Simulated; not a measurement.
# IF (iodine monofluoride) at HF/def2-TZVP (core potential)

What is the electronic atomisation energy of IF (iodine monofluoride) at HF/def2-TZVP (core potential)? 

The calculation is run with an electronic-structure code.

27 further runs of the same task are left out: 1 that didn't finish, 26 set aside as unsound or not needed.

**1. Starting point**

IF: 2 atoms, total charge 0, spin state singlet. SMILES: `FI`. The bond length is the measured one.

Bond lengths: F1–I2 1.910 Å.

**2. A single-point energy at HF/def2-TZVP (core potential)**

in.yaml reads:

```yaml
crystal:
  periodic: [false, false, false]
  atoms:
    - {symbol: F, position_ang: [0.000000, 0.000000, 0.000000]}
    - {symbol: I, position_ang: [0.000000, 0.000000, 1.909759]}
basis:
  gaussian: {orbitals: def2-TZVP}
hamiltonian: {xc: hf}
accuracy: high
output: {orbitals: {seedname: orbitals}}
```

Launch:

```
$ dft run in.yaml --threads 1 --pin off --max-ram 3480MiB --events-out events.jsonl --progress --plain --runs-dir runs
```

The log of the run:

```text
Warning: RAYON_NUM_THREADS=1 ignored (pool sized by the plan → 1); use --threads N
Functional definition: HF
  name "HF"
  exchange = exact_x
  correlation = 0
1278 factors; integrals over basis functions are off by at most 3.2e-9 eV
mean field evaluation 1: about -10777.4600 eV, gradient 2.3e1 eV
mean field evaluation 2: about -10777.4809 eV, gradient 2.3e1 eV
mean field evaluation 4: about -10778.3917 eV, gradient 2.1e0 eV
mean field evaluation 8: about -10778.4015 eV, gradient 1.0e-4 eV
mean field -10778.40145861 eV, -396.0989477411 hartree, gradient 4.9e-8 eV, S^2 0.000000; 0 other end points of the search recorded, 0 dependent functions left out
reference -10778.40145861 eV, -396.0989477411 hartree; 17, 17 occupied and 64, 64 virtual orbitals, 1278 factors
Total energy: -10778.40145861 eV, -396.0989477411 hartree
```

Wall time 1.4 s (1 thread of Arm Neoverse V2, shared host); peak memory 0.15 GiB.

**3. The F atom at the same level**

input.yaml reads:

```yaml
crystal:
  periodic: [false, false, false]
  atoms:
    - {symbol: F, position_ang: [0.000000, 0.000000, 0.000000]}
basis:
  gaussian:
    orbitals: def2-TZVP
magnetization:
  spin_polarized: true
  initial_magnetization: 1
hamiltonian:
  xc: hf
accuracy: high
```

Run the same way, it converges to -99.41180 Eh (log not shown).

**4. The I atom, same level**

job.yaml reads:

```yaml
crystal:
  periodic: [false, false, false]
  atoms:
    - symbol: I
      position_ang: [0.000000, 0.000000, 0.000000]
basis:
  gaussian: {orbitals: def2-TZVP}
magnetization: {spin_polarized: true, initial_magnetization: 1}
hamiltonian: {xc: hf}
accuracy: high
```

Run the same way, it converges to -296.65857 Eh (log not shown).

**5. Results**

At HF/def2-TZVP (core potential):

| quantity | value |
| --- | --- |
| molecule: total energy | -396.09895 Eh |
| molecule: HOMO energy | -10.97 eV |
| molecule: LUMO energy | 0.13 eV |
| molecule: HOMO–LUMO gap | 11.10 eV |
| F atom: total energy | -99.41180 Eh |
| F atom: ⟨S²⟩ | 0.754 |
| I atom: total energy | -296.65857 Eh |
| I atom: ⟨S²⟩ | 0.760 |
| electronic atomisation energy | 0.778 eV |

**Reading.** Taking the molecule apart into free atoms costs 0.78 eV (75.0 kJ/mol), before zero-point energy and without spin-orbit coupling. Hartree–Fock lacks the correlation of the bonding pairs, which as a rule makes this value much too low; in minimal bases other errors can mask that.
